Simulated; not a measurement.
# MoS: energy against volume, part 2 of 2

Aim, for MoS: follow the energy without spin against volume.

DFT r2SCAN+U, scalar-relativistic, plane waves, PAW. The steps go on from the part before.

## (6) V/V0 = 1, start: no spin polarisation

Input file input.yaml:

```yaml
crystal:
  lattice:
    - [3.3928908462, 0.0, 0.0]
    - [0.0, 3.3928908462, 0.0]
    - [0.0, 0.0, 3.3928908462]
  atoms:
    - { symbol: Mo, position: [0.0, 0.0, 0.0] }
    - { symbol: S, position: [0.5, 0.5, 0.5] }
basis:
  ecutwfc: 500
kpoints:
  mp_grid: { grid: [12, 12, 12] }
hamiltonian:
  xc: r2scan
  hubbard: { sites: [{ species: Mo, l: d, u_eff: 4.38 }] }
scf:
  occupations: { method: gaussian, width: 0.1 }
output:
  forces: true
  stress: true
  eigenvalues: true
  write_density: true
  write_potential: true
  elf: true
  volumetric_format: npy
```

Run with:

```console
$ dft run input.yaml --threads 1 --pin off --max-ram 2560MiB --backend cpu --events-out ev --progress --plain --runs-dir out
```

Log (excerpt; [...] marks lines left out):

```text
[...]
SCF converged after 14 iterations
Free energy (F): -5868.460928 eV
[...]
E sigma→0 (E₀):  -5868.460928 eV
Fermi energy:    11.974778 eV
[...]
--- Forces (eV/Å), atoms counted from 1 ---
  atom   1  Mo    -0.00000000     0.00000000     0.00000000
  atom   2  S      0.00000000    -0.00000000    -0.00000000
[...]
--- Stress (GPa, compression-positive) ---
      -12.904512       0.000000       0.000000
        0.000000     -12.904512       0.000000
        0.000000       0.000000     -12.904512
  P = ⅓ Tr σ = -12.9045 GPa (-129.045 kbar)
--- Band table (eV; the first three rows and the last of 84) ---
  k-point 0: bands = ["-51.5333", "-24.7866", "-24.7866", "-24.7866", "-2.7195", "7.1002", "7.1002", "10.0024", "10.0024", "10.0024", "13.5030", "14.0392", "14.0392", "14.0392"]
[...]
Occupation matrices written to <dir>
```

It took 31 s on 1 thread of Intel Xeon at 2.50GHz (Skylake/Cascade Lake), shared host; peak memory 0.45 GiB.

Density in a lattice plane of the grid's cell (edges 3.39 and 3.39 Å, at 0.000 of the third edge), which holds Mo.

Ten even steps from '0' (0.10 e/Å³) to '9' (6.45 e/Å³):
```
999864210000000001246899
998643100000000000134689
876421000000000000012467
554210000000000000001245
322100000000000000000122
110000000000000000000001
000000000000000000000000
000000000000000000000000
000000000000000000000000
000000000000000000000000
000000000000000000000000
000000000000000000000000
000000000000000000000000
110000000000000000000001
322100000000000000000122
554210000000000000001245
876421000000000000012467
998643100000000000134689
999864210000000001246899
999975310000000001357999
```
Columns run along the first of these edges and rows up along the second, over one cell in 24 and 20 even steps from the bottom left corner. Atoms in the plane (fractional): Mo at (0.00, 0.00).

ELF in the same plane.

Ten even steps from ' ' (0.06) to '@' (0.90):
```
==++**%%@@@@@@%%##++--::::::--++##%%@@@@@@%%**++
##############**++==::::..::::==++**############
@@%%%%##++==----::::..........::::----==++##%%%%
@@@@%%**--::..                      ..::--**%%@@
@@@@%%++::                              ::++%%@@
@@%%##==::                              ::==##%%
##**++--..                              ..--++**
++==--::..                              ..::--==
::::::....                              ....::::
::::......                              ......::
::::::....                              ....::::
++==--::..                              ..::--==
##**++--..                              ..--++**
@@%%##==::                              ::==##%%
@@@@%%++::                              ::++%%@@
@@@@%%**--::..                      ..::--**%%@@
@@%%%%##++==----::::..........::::----==++##%%%%
##############**++==::::..::::==++**############
==++**%%@@@@@@%%##++--::::::--++##%%@@@@@@%%**++
..--**%%@@@@@@@@%%**==::::::==**%%@@@@@@@@%%**--
```
Columns run along the first of these edges and rows up along the second, over one cell in 24 and 20 even steps from the bottom left corner. Atoms in the plane (fractional): Mo at (0.00, 0.00).

Both are smooth fields of the valence electrons: close to the nuclei they are not physical.

Maxima of ELF outside the ion cores: 0.87 in the shell around S, 0.9 Å from S.

This run gives -2934.2305 eV/atom at zero smearing, pressure -12.90 GPa and a gap of 1.79 eV on the mesh.

## (7) V/V0 = 1.04, start: no spin polarisation

input.yaml: that of step 6 with these lines changed.

```diff
@@ -2,5 +2,5 @@
   lattice:
-    - [3.3928908462, 0.0, 0.0]
-    - [0.0, 3.3928908462, 0.0]
-    - [0.0, 0.0, 3.3928908462]
+    - [3.437539267, 0.0, 0.0]
+    - [0.0, 3.437539267, 0.0]
+    - [0.0, 0.0, 3.437539267]
   atoms:
@@ -21,5 +21 @@
   eigenvalues: true
-  write_density: true
-  write_potential: true
-  elf: true
-  volumetric_format: npy
```

Run with:

```console
$ dft run input.yaml --threads 1 --pin off --max-ram 2560MiB --backend cpu --events-out ev --progress --plain --runs-dir out
```

Log (excerpt; [...] marks lines left out):

```text
Warning: RAYON_NUM_THREADS=1 ignored (pool sized by the plan → 1); use --threads N
Mo: projections on atomic orbitals take those of the free atom [Ar 3d10] 4s2 4p6 4d5 5s1, of charge +0.00 (hamiltonian.pseudopotentials.projection_atoms); the dataset's partial waves leave at most 6.0e-6 of an orbital's norm unspanned inside its sphere
S: projections on atomic orbitals take those of the free atom [Ne] 3s2 3p4, of charge +0.00 (hamiltonian.pseudopotentials.projection_atoms); the dataset's partial waves leave at most 1.6e-7 of an orbital's norm unspanned inside its sphere
[...]
[... 4 set-up lines as earlier in the session ...]
[...]
Crystal: 2 atoms, lattice volume = 40.620 Å³
[...]
SCF iter  10: F=-5868.326219 eV  HF=-5868.326219 eV  |F-HF|=7.38e-10  |Δ(HF+E_count)|=   6.70e-7  Δρ=1.36e-6  dr2=9.32e-10  dr2_τ=2.07e-10  ethr=5.00e-10  ⟨swp⟩=4.5  Hψ=4444  notcnv=0
[...]
SCF converged after 10 iterations
Free energy (F): -5868.326219 eV
[...]
E sigma→0 (E₀):  -5868.326219 eV
Fermi energy:    11.313211 eV
[...]
--- Forces (eV/Å), atoms counted from 1 ---
  atom   1  Mo    -0.00000000     0.00000000     0.00000000
  atom   2  S      0.00000000    -0.00000000    -0.00000000
[...]
--- Stress (GPa, compression-positive) ---
      -14.647485      -0.000000       0.000000
       -0.000000     -14.647485       0.000000
        0.000000       0.000000     -14.647485
  P = ⅓ Tr σ = -14.6475 GPa (-146.475 kbar)
--- Band table (eV; the first three rows and the last of 84) ---
  k-point 0: bands = ["-52.2245", "-25.4785", "-25.4785", "-25.4785", "-3.0887", "6.5717", "6.5717", "9.4433", "9.4433", "9.4433", "12.6175", "13.3785", "13.3785", "13.3785"]
[...]
Occupation matrices written to <dir>
```

It took 22 s on 1 thread of Intel Xeon at 2.50GHz (Skylake/Cascade Lake), shared host; peak memory 0.48 GiB.

Read-out: -2934.1631 eV/atom at zero smearing, pressure -14.65 GPa and a gap of 1.93 eV on the mesh.

## (8) V/V0 = 1.1, start: no spin polarisation

input.yaml: that of step 7 with these lines changed.

```diff
@@ -2,5 +2,5 @@
   lattice:
-    - [3.437539267, 0.0, 0.0]
-    - [0.0, 3.437539267, 0.0]
-    - [0.0, 0.0, 3.437539267]
+    - [3.5024137544, 0.0, 0.0]
+    - [0.0, 3.5024137544, 0.0]
+    - [0.0, 0.0, 3.5024137544]
   atoms:
```

Run with:

```console
$ dft run input.yaml --threads 1 --pin off --max-ram 2560MiB --backend cpu --events-out ev --progress --plain --runs-dir out
```

Log (excerpt; [...] marks lines left out):

```text
[...]
SCF converged after 12 iterations
Free energy (F): -5868.097370 eV
[...]
E sigma→0 (E₀):  -5868.097370 eV
Fermi energy:    10.481003 eV
[...]
--- Forces (eV/Å), atoms counted from 1 ---
  atom   1  Mo    -0.00000000    -0.00000000     0.00000000
  atom   2  S      0.00000000     0.00000000    -0.00000000
[...]
--- Stress (GPa, compression-positive) ---
      -16.512138       0.000000       0.000000
       -0.000000     -16.512138       0.000000
       -0.000000       0.000000     -16.512138
  P = ⅓ Tr σ = -16.5121 GPa (-165.121 kbar)
--- Band table (eV; the first three rows and the last of 84) ---
  k-point 0: bands = ["-53.1783", "-26.4329", "-26.4329", "-26.4329", "-3.5977", "5.8375", "5.8375", "8.6814", "8.6814", "8.6814", "11.4220", "12.4644", "12.4644", "12.4644"]
[...]
Occupation matrices written to <dir>
```

It took 27 s on 1 thread of Intel Xeon at 2.50GHz (Skylake/Cascade Lake), shared host; peak memory 0.48 GiB.

This run gives -2934.0487 eV/atom at zero smearing, pressure -16.51 GPa and a gap of 1.89 eV on the mesh.

## (9) V/V0 = 1.18, start: no spin polarisation

input.yaml: that of step 8 with these lines changed.

```diff
@@ -2,5 +2,5 @@
   lattice:
-    - [3.5024137544, 0.0, 0.0]
-    - [0.0, 3.5024137544, 0.0]
-    - [0.0, 0.0, 3.5024137544]
+    - [3.58534174, 0.0, 0.0]
+    - [0.0, 3.58534174, 0.0]
+    - [0.0, 0.0, 3.58534174]
   atoms:
```

Run with:

```console
$ dft run input.yaml --threads 1 --pin off --max-ram 2560MiB --backend cpu --events-out ev --progress --plain --runs-dir out
```

Log (excerpt; [...] marks lines left out):

```text
Warning: RAYON_NUM_THREADS=1 ignored (pool sized by the plan → 1); use --threads N
Mo: projections on atomic orbitals take those of the free atom [Ar 3d10] 4s2 4p6 4d5 5s1, of charge +0.00 (hamiltonian.pseudopotentials.projection_atoms); the dataset's partial waves leave at most 6.0e-6 of an orbital's norm unspanned inside its sphere
S: projections on atomic orbitals take those of the free atom [Ne] 3s2 3p4, of charge +0.00 (hamiltonian.pseudopotentials.projection_atoms); the dataset's partial waves leave at most 1.6e-7 of an orbital's norm unspanned inside its sphere
[...]
[... 4 set-up lines as earlier in the session ...]
[...]
Crystal: 2 atoms, lattice volume = 46.088 Å³
[...]
SCF iter  10: F=-5867.759498 eV  HF=-5867.759498 eV  |F-HF|=4.16e-9  |Δ(HF+E_count)|=   5.08e-7  Δρ=3.20e-6  dr2=1.25e-9  dr2_τ=1.32e-10  ethr=5.00e-10  ⟨swp⟩=4.1  Hψ=3718  notcnv=0
[...]
SCF converged after 10 iterations
Free energy (F): -5867.759498 eV
[...]
E sigma→0 (E₀):  -5867.759498 eV
Fermi energy:    9.309095 eV
[...]
--- Forces (eV/Å), atoms counted from 1 ---
  atom   1  Mo    -0.00000000     0.00000000    -0.00000000
  atom   2  S      0.00000000    -0.00000000     0.00000000
[...]
--- Stress (GPa, compression-positive) ---
      -17.975755       0.000000       0.000000
        0.000000     -17.975755       0.000000
        0.000000       0.000000     -17.975755
  P = ⅓ Tr σ = -17.9758 GPa (-179.758 kbar)
--- Band table (eV; the first three rows and the last of 84) ---
  k-point 0: bands = ["-54.3159", "-27.5708", "-27.5708", "-27.5708", "-4.2053", "4.9529", "4.9529", "7.7874", "7.7874", "7.7874", "10.0373", "11.3704", "11.3704", "11.3704"]
[...]
Occupation matrices written to <dir>
```

Wall time 24 s (1 thread of Intel Xeon at 2.50GHz (Skylake/Cascade Lake), shared host); peak memory 0.5 GiB.

Read-out: -2933.8797 eV/atom at zero smearing, pressure -17.98 GPa and a gap of 1.46 eV on the mesh.

## (10) What the volume changes

The cell is scaled evenly at fixed fractional positions; V0 is the volume of the base cell. Start: no spin polarisation.

```csv
V/V0,energy above the lowest (meV/atom),pressure (GPa)
0.80,13.9,6.1
0.86,0.00,-1.9
0.92,36.7,-7.8
0.96,81.9,-10.7
1.00,140,-12.9
1.04,207,-14.6
1.10,321,-16.5
1.18,490,-18.0
```

## (11) Results

What follows sums up all 2 parts.

| quantity | value |
| --- | --- |
| lowest point, start “no spin polarisation” | V/V0 = 0.86 |

**Reading.** For the start “no spin polarisation” the lowest point lies at V/V0 = 0.86. The pressure passes through zero near V/V0 = 0.846, about 16.51 Å³/atom. The base cell is magnetic, so this curve without spin is not the ground state's.
